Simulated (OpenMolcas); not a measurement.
# CHBrCl2 (SMILES ClC(Cl)Br), step by step

Wanted: the energy (HF/ANO-RCC-MB), then the energy (CASSCF(4,4)/ANO-RCC-VDZ), then a single-point energy (CASPT2(4,4)/ANO-RCC-VDZ) of CHBrCl2. 

The calculation is run with OpenMolcas 26.06.

## 1. The molecule

CHBrCl2 has 5 atoms, charge 0, and is taken as a singlet. SMILES: `ClC(Cl)Br`. The shape is that of a GFN2-xTB optimisation.

Bond lengths: Cl1–C2 1.771 Å, C2–Cl3 1.770 Å, C2–Br4 1.949 Å, C2–H5 1.090 Å. Angles: Cl1–C2–Cl3 110.5°, Cl1–C2–Br4 110.6°, Cl3–C2–Br4 110.7°, Cl1–C2–H5 109.0°, Cl3–C2–H5 109.1°, Br4–C2–H5 106.9°.

## 2. A single-point energy at HF/ANO-RCC-MB (DKH2) (run 1)

Input file struct.xyz:

```xyz
5

Cl    -0.551900     0.143290     1.658240
C      0.087750     0.099920     0.007850
Cl     1.215100    -1.250720    -0.185340
Br    -1.363710    -0.025780    -1.286290
H      0.612750     1.033290    -0.194460
```

Input file step1.inp:

```
* CHBrCl2 Hartree-Fock

&GATEWAY
 Coord = struct.xyz
 Basis = ANO-RCC-MB
 Group = NoSym

&SEWARD

&SCF
 PrOrbitals = 0
```

Launch:

```
$ export MOLCAS_MEM=1860
$ pymolcas step1.inp > step1.log
```

Log:

```text
--- Start Module: gateway ---
[...]
--- Stop Module: gateway /rc=_RC_ALL_IS_WELL_ ---
--- Start Module: seward ---
[...]
      Basis functions           42
--- Stop Module: seward /rc=_RC_ALL_IS_WELL_ ---
[...]
--- Start Module: scf ---
[...]
       Convergence after   9 Iterations
[...]
::    Total SCF energy                              -3564.4552846940
[...]
      Total spin, S                                     0.0000000000
[...]
      Total electronic charge=   76.000000
      Total            charge=   -0.000000
[...]
      Dipole Moment (debye):
      Origin of the operator (angstrom)=   -0.5113   -0.2380   -0.3096
                   X=  4.7078E-01               Y=  1.3113E+00               Z= -5.4362E-01           Total=  1.4956E+00
      Quadrupole Moment (debye*angstrom):
[...]
--- Stop Module: scf /rc=_RC_ALL_IS_WELL_ ---
[...]
```

Run time: 5.1 s. Hardware: 1 thread of Arm Neoverse V1, shared host; peak memory 0.41 GiB.

## 3. A single-point energy at CASSCF(4,4)/ANO-RCC-VDZ (DKH2, RICD fitting) (run 2)

struct.xyz is that of step 2.

Input file step2.input:

```
* CHBrCl2 CASSCF
&GATEWAY
Coord=struct.xyz
Basis=ANO-RCC-MB
Group=NoSym
&SEWARD
&RASSCF
FileOrb=$CurrDir/step1.ScfOrb
Spin=1
Nactel=4 0 0
Inactive=36
Ras2=4
OrbListing=Nothing
>>> COPY $Project.RunFile RUNFIL1
>>> COPY $Project.RasOrb INPORB
&GATEWAY
Coord=struct.xyz
Basis=ANO-RCC-VDZ
Group=NoSym
RICD
&SEWARD
>>> COPY $Project.RunFile RUNFIL2
&EXPBAS
&RASSCF
FileOrb=$Project.ExpOrb
Spin=1
Nactel=4 0 0
Inactive=36
Ras2=4
OrbListing=Nothing
```

Launch:

```
$ export MOLCAS_MEM=1860
$ pymolcas step2.input > step2.log
```

Log:

```text
--- Start Module: gateway ---
[...]
--- Stop Module: gateway /rc=_RC_ALL_IS_WELL_ ---
[...]
      Basis functions           42
[...]
      Number of active orbitals                  4
[...]
      Spin quantum number                      0.0
[...]
      Active orbitals                            4
[...]
      Number of CSFs                            20
[...]
      Number of root(s) required                 1
[...]
      Convergence after 18 iterations
[...]
      printout of CI-coefficients larger than  0.05 for root  1
      energy=   -3564.498731
      conf/sym  1111     Coeff  Weight
             1  2200  -0.97960 0.95962
             7  20ud  -0.05162 0.00266
             8  2002   0.10334 0.01068
            12  0220   0.13504 0.01824
      Natural orbitals and occupation numbers for root  1
      sym 1:   1.952739   1.965557   0.047355   0.034349
      ************************************************************************************************************************
      *                                                    Final results                                                     *
[...]
::    RASSCF root number  1 Total energy:  -3564.49873053
[...]
      Basis functions           59
[...]
--- Start Module: expbas ---
[...]
--- Stop Module: expbas /rc=_RC_ALL_IS_WELL_ ---
[...]
      Convergence after 11 iterations
[...]
      Natural orbitals and occupation numbers for root  1
      sym 1:   1.956821   1.965593   0.043841   0.033745
      ************************************************************************************************************************
      *                                                    Final results                                                     *
[...]
::    RASSCF root number  1 Total energy:  -3564.57523129
[...]
      Total electronic charge=   76.000000
      Total            charge=   -0.000000
[...]
```

Run time: 11 s. Hardware: 1 thread of Arm Neoverse V1, shared host; peak memory 0.41 GiB.

## 4. The energy at CASPT2(4,4)/ANO-RCC-VDZ (DKH2, RICD fitting, ipea shift 0.25 Eh, pt2 variant SS) (run 3)

struct.xyz is that of step 3.

Input file step3.inp:

```
&GATEWAY
  Coord = struct.xyz
  Basis = ANO-RCC-VDZ
  Group = NoSym
  RICD

&SEWARD

&RASSCF
  FileOrb = $CurrDir/step2.RasOrb
  Spin = 1
  Nactel = 4 0 0
  Inactive = 36
  Ras2 = 4
  OrbListing = Nothing

&CASPT2
  Imaginary = 0.2
```

Launch:

```
$ export MOLCAS_MEM=1860
$ pymolcas step3.inp > step3.log
```

Log:

```text
--- Start Module: gateway ---
[...]
--- Stop Module: gateway /rc=_RC_ALL_IS_WELL_ ---
[...]
      Basis functions           59
[...]
--- Start Module: rasscf ---
[...]
      Number of active orbitals                  4
[...]
      Spin quantum number                      0.0
[...]
      Active orbitals                            4
[...]
      Number of CSFs                            20
[...]
      Number of root(s) required                 1
[...]
      Convergence after  4 iterations
[...]
      printout of CI-coefficients larger than  0.05 for root  1
      energy=   -3564.575231
      conf/sym  1111     Coeff  Weight
             1  2200  -0.98063 0.96164
             7  20ud  -0.05881 0.00346
             8  2002   0.10002 0.01000
            12  0220   0.12527 0.01569
      Natural orbitals and occupation numbers for root  1
      sym 1:   1.956821   1.965593   0.043841   0.033745
      ************************************************************************************************************************
      *                                                    Final results                                                     *
[...]
::    RASSCF root number  1 Total energy:  -3564.57523129
[...]
      Total electronic charge=   76.000000
      Total            charge=   -0.000000
[...]
      Dipole Moment (debye):
      Origin of the operator (angstrom)=   -0.5113   -0.2380   -0.3096
                   X=  2.7971E-01               Y=  1.4459E+00               Z= -4.5596E-01           Total=  1.5417E+00
      Quadrupole Moment (debye*angstrom):
[...]
--- Stop Module: rasscf /rc=_RC_ALL_IS_WELL_ ---
[...]
--- Start Module: caspt2 ---
[...]
      E2 (Variational):          -0.1703056984
      Total energy:           -3564.7455369900
[...]
      Reference weight:           0.92913
[...]
::    CASPT2 Root  1     Total energy:  -3564.74553699
[...]
```

Wall time 6.3 s (1 thread of Arm Neoverse V1, shared host); peak memory 0.24 GiB.

## 5. What came out

```
                                                      quantity           value
                            run 1, HF/ANO-RCC-MB: total energy  -3564.45528 Eh
                           run 1, HF/ANO-RCC-MB: dipole moment          1.50 D
                             run 1, HF/ANO-RCC-MB: HOMO energy       -12.27 eV
                             run 1, HF/ANO-RCC-MB: LUMO energy         2.70 eV
                           run 1, HF/ANO-RCC-MB: HOMO–LUMO gap        14.98 eV
                  run 2, CASSCF(4,4)/ANO-RCC-VDZ: total energy  -3564.57523 Eh
run 2, CASSCF(4,4)/ANO-RCC-VDZ: dipole moment (CASSCF density)          1.54 D
                  run 3, CASPT2(4,4)/ANO-RCC-VDZ: total energy  -3564.74554 Eh
run 3, CASPT2(4,4)/ANO-RCC-VDZ: dipole moment (CASSCF density)          1.54 D
```

What this shows: Mulliken charges (run 2, CASSCF(4,4)/ANO-RCC-VDZ) run from -0.47 on C2 to +0.20 on H5. Mulliken charges (run 3, CASPT2(4,4)/ANO-RCC-VDZ) of the CASSCF density run from -0.47 on C2 to +0.20 on H5.
